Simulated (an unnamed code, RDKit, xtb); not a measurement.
# Isomers of C4H11PSi, a sample narrowed down, part 2 of 2

A sample of isomers of C4H11PSi is drawn. Aim: find which of them has the lowest free energy at 298.15 K, then its properties. The sample is small against all isomers, and the most stable one of this formula need not be in it.

xtb, the unnamed code and PySCF; isolated molecules.

**10. c387a at MP2/def2-TZVPP**

File input.yaml:

```yaml
crystal:
  periodic: [false, false, false]
  atoms:
    - {symbol: C, position_ang: [0.041858, 0.664556, 0.959785]}
    - {symbol: C, position_ang: [1.534907, 0.544173, 0.590181]}
    - {symbol: C, position_ang: [2.098924, -0.721499, 1.252082]}
    - {symbol: C, position_ang: [1.179403, -1.911620, 0.901864]}
    - {symbol: P, position_ang: [-1.633469, -1.584370, -1.050444]}
    - {symbol: Si, position_ang: [-0.562485, -1.139316, 0.904089]}
    - {symbol: H, position_ang: [-2.898172, -1.087851, -0.602921]}
    - {symbol: H, position_ang: [-1.946620, -2.933789, -0.692345]}
    - {symbol: H, position_ang: [-1.384451, -1.517768, 2.098345]}
    - {symbol: H, position_ang: [-0.505213, 1.359773, 0.302972]}
    - {symbol: H, position_ang: [-0.067357, 1.044734, 1.991812]}
    - {symbol: H, position_ang: [2.105673, 1.442779, 0.882009]}
    - {symbol: H, position_ang: [1.635112, 0.450057, -0.507367]}
    - {symbol: H, position_ang: [2.111700, -0.575925, 2.348492]}
    - {symbol: H, position_ang: [3.143785, -0.906033, 0.947953]}
    - {symbol: H, position_ang: [1.301285, -2.764094, 1.588849]}
    - {symbol: H, position_ang: [1.409435, -2.282661, -0.113236]}
basis:
  gaussian:
    orbitals: def2-TZVPP
correlation:
  method: mp2
  frozen_orbitals: {H: 0, Si: 5, P: 5, C: 1}
```

Started as:

```sh
$ dft run input.yaml --threads 4 --pin off --max-ram 7830MiB --events-out events.jsonl --progress --plain --runs-dir runs
```

Log:

```text
Warning: RAYON_NUM_THREADS=4 ignored (pool sized by the plan → 4); use --threads N
Functional definition: HF
  name "HF"
  exchange = exact_x
  correlation = 0
2080 factors; integrals over basis functions are off by at most 1.0e-3 eV
mean field evaluation 1: about -21427.3228 eV, gradient 4.1e1 eV
mean field evaluation 2: about -21427.7034 eV, gradient 4.1e1 eV
mean field evaluation 4: about -21432.6070 eV, gradient 5.2e0 eV
mean field evaluation 8: about -21432.7169 eV, gradient 2.9e-1 eV
mean field evaluation 16: about -21432.7174 eV, gradient 1.5e-6 eV
mean field -21432.71736986 eV, -787.6378357249 hartree, gradient 1.5e-6 eV, S^2 0.000000; 0 other end points of the search recorded, 0 dependent functions left out
14 core orbitals not correlated: weight in the atoms' cores, before any rotation towards them, 1.000 or more for the frozen orbitals, at most 0.000 for the correlated occupied ones
reference -21432.71736986 eV, -787.6378357249 hartree; 18, 18 occupied and 330, 330 virtual orbitals, 2080 factors
second order -26.45912264 eV of doubles, -0.00000000 eV of singles
Total energy: -21459.17649250 eV, -788.6101905472 hartree
```

Run time: 9.9 s. Hardware: 4 threads of Arm Neoverse V1, shared host; peak memory 1.4 GiB.

**11. c142a at CCSD(T)/def2-SVP**

File input.yaml:

```yaml
crystal:
  periodic: [false, false, false]
  atoms:
    - {symbol: C, position_ang: [-0.398137, -0.707393, 0.279551]}
    - {symbol: C, position_ang: [0.407781, -0.175681, -0.919504]}
    - {symbol: C, position_ang: [2.846340, -0.012368, 0.554910]}
    - {symbol: C, position_ang: [2.210567, -0.532666, 1.856846]}
    - {symbol: P, position_ang: [1.665998, 1.107555, -0.379787]}
    - {symbol: Si, position_ang: [0.699727, -1.623529, 1.520877]}
    - {symbol: H, position_ang: [-1.206615, -1.376096, -0.066792]}
    - {symbol: H, position_ang: [-0.895763, 0.132043, 0.800210]}
    - {symbol: H, position_ang: [0.911368, -1.004965, -1.449326]}
    - {symbol: H, position_ang: [-0.258671, 0.312374, -1.652640]}
    - {symbol: H, position_ang: [2.403999, 1.149900, -1.605049]}
    - {symbol: H, position_ang: [3.752151, 0.580977, 0.772382]}
    - {symbol: H, position_ang: [3.163489, -0.854147, -0.087623]}
    - {symbol: H, position_ang: [1.897749, 0.319157, 2.489232]}
    - {symbol: H, position_ang: [2.953372, -1.097461, 2.448454]}
    - {symbol: H, position_ang: [-0.042724, -1.930509, 2.782825]}
    - {symbol: H, position_ang: [1.155185, -2.915443, 0.910714]}
basis:
  gaussian: {orbitals: def2-SVP}
total_charge: 0
correlation: {method: ccsd_t, frozen_orbitals: {H: 0, Si: 5, P: 5, C: 1}}
```

Started as:

```sh
$ dft run input.yaml --threads 4 --pin off --max-ram 7830MiB --events-out events.jsonl --progress --plain --runs-dir runs
```

Log, cut to the lines that bear on the results:

```text
Warning: RAYON_NUM_THREADS=4 ignored (pool sized by the plan → 4); use --threads N
[... 2 set-up lines as earlier in the session ...]
[...]
1485 factors; integrals over basis functions are off by at most 1.1e-3 eV
[...]
mean field -21421.79940265 eV, -787.2366078303 hartree, gradient 1.8e-6 eV, S^2 0.000000; 0 other end points of the search recorded, 0 dependent functions left out
14 core orbitals not correlated: weight in the atoms' cores, before any rotation towards them, 1.000 or more for the frozen orbitals, at most 0.000 for the correlated occupied ones
reference -21421.79940265 eV, -787.2366078303 hartree; 18, 18 occupied and 115, 115 virtual orbitals, 1485 factors
second order -21.45354242 eV of doubles, -0.00000000 eV of singles
cycle   1  -22.92727370 eV  change    -1.5e0 eV  update   1.0e-1
[...]
cycle   8  -23.69707440 eV  change    3.6e-6 eV  update   3.3e-5
perturbative correction -0.78417731 eV, -0.0288179844 hartree
Total energy: -21446.28065436 eV, -788.1362772364 hartree
```

Wall time 21 s (4 threads of Arm Neoverse V1, shared host); peak memory 1.2 GiB.

**12. Free energies and the winner**

Energies in kcal/mol from c387a; G adds the thermal terms to the CCSD(T)/def2-SVP + MP2/def2-TZVPP - MP2/def2-SVP energy. The columns left of the relaxed level are at the tight-binding geometries.

```tsv
label	SMILES	spin	GFN2-xTB	HF/STO-3G	r2SCAN-D4/def2-SVP	r2SCAN-D4/def2-SVP, relaxed	HF/def2-SVP	MP2/def2-SVP	CCSD(T)/def2-SVP + MP2/def2-TZVPP - MP2/def2-SVP	G	share at equilibrium	T1
c387a	P[SiH]1CCCC1	singlet	0.0	0.0	0.0	0.0	0.0	0.0	0.0	0.0	100.0 %	0.010
c142a	C1CPCC[SiH2]1	singlet	4.2	2.0	7.1	7.9	7.1	7.0	6.2	6.3	< 0.1 %	0.010
c943b	C[SiH2][P@@]1C[C@@H]1C	singlet	14.5	33.5	14.7	15.4	17.8	14.8	14.2	12.0	< 0.1 %	0.010
```

Lowest found: c387a, `P[SiH]1CCCC1`, a singlet. Some bond lengths: C1–C2 1.543 Å, C2–C3 1.536 Å, C3–C4 1.544 Å, C1–Si6 1.903 Å, C4–Si6 1.905 Å, P5–Si6 2.273 Å, P5–H7 1.430 Å, P5–H8 1.431 Å, Si6–H9 1.498 Å, C1–H10 1.102 Å, C1–H11 1.105 Å, C2–H12 1.104 Å, C2–H13 1.106 Å, C3–H14 1.106 Å, C3–H15 1.104 Å, C4–H16 1.102 Å. Some angles: C1–C2–C3 108.5°, C2–C1–Si6 103.1°, C2–C3–C4 108.6°, C3–C4–Si6 103.4°, C1–Si6–C4 95.4°, C1–Si6–P5 111.1°, C4–Si6–P5 110.5°, C1–C2–H12 111.9°, C1–C2–H13 109.4°, C3–C2–H12 111.5°.

```xyz
17

C     0.0419    0.6646    0.9598
C     1.5349    0.5442    0.5902
C     2.0989   -0.7215    1.2521
C     1.1794   -1.9116    0.9019
P    -1.6335   -1.5844   -1.0504
Si   -0.5625   -1.1393    0.9041
H    -2.8982   -1.0879   -0.6029
H    -1.9466   -2.9338   -0.6923
H    -1.3845   -1.5178    2.0983
H    -0.5052    1.3598    0.3030
H    -0.0674    1.0447    1.9918
H     2.1057    1.4428    0.8820
H     1.6351    0.4501   -0.5074
H     2.1117   -0.5759    2.3485
H     3.1438   -0.9060    0.9480
H     1.3013   -2.7641    1.5888
H     1.4094   -2.2827   -0.1132
```

**13. Outcome**

The summary covers parts 1 to 2.

```
                                 quantity                                                                     value
                   lowest structure found                                                     P[SiH]1CCCC1, singlet
                            next finalist                          C1CPCC[SiH2]1, singlet, 6.3 kcal/mol higher in G
share at equilibrium, among the finalists                                                                   100.0 %
                                   funnel  42 starts, 39 minima at GFN2-xTB, 18 screening runs, 4 relaxed, 3 ranked
```

In words: `P[SiH]1CCCC1` comes out lowest. The margin of 6.3 kcal/mol over the next finalist is beyond the usual error of the last level; it says nothing of structures that weren't ranked. GFN2-xTB, HF/STO-3G, r2SCAN-D4/def2-SVP, r2SCAN-D4/def2-SVP, relaxed, HF/def2-SVP and MP2/def2-SVP already put its bonding pattern lowest among the structures in one piece. 23 minima inside the window were never screened. Lowest found is not proven lowest: the search is finite, and each finalist counts with one conformer. Only 14 drawn patterns were tried, so whole families of isomers are missing, and the result ranks this sample alone.
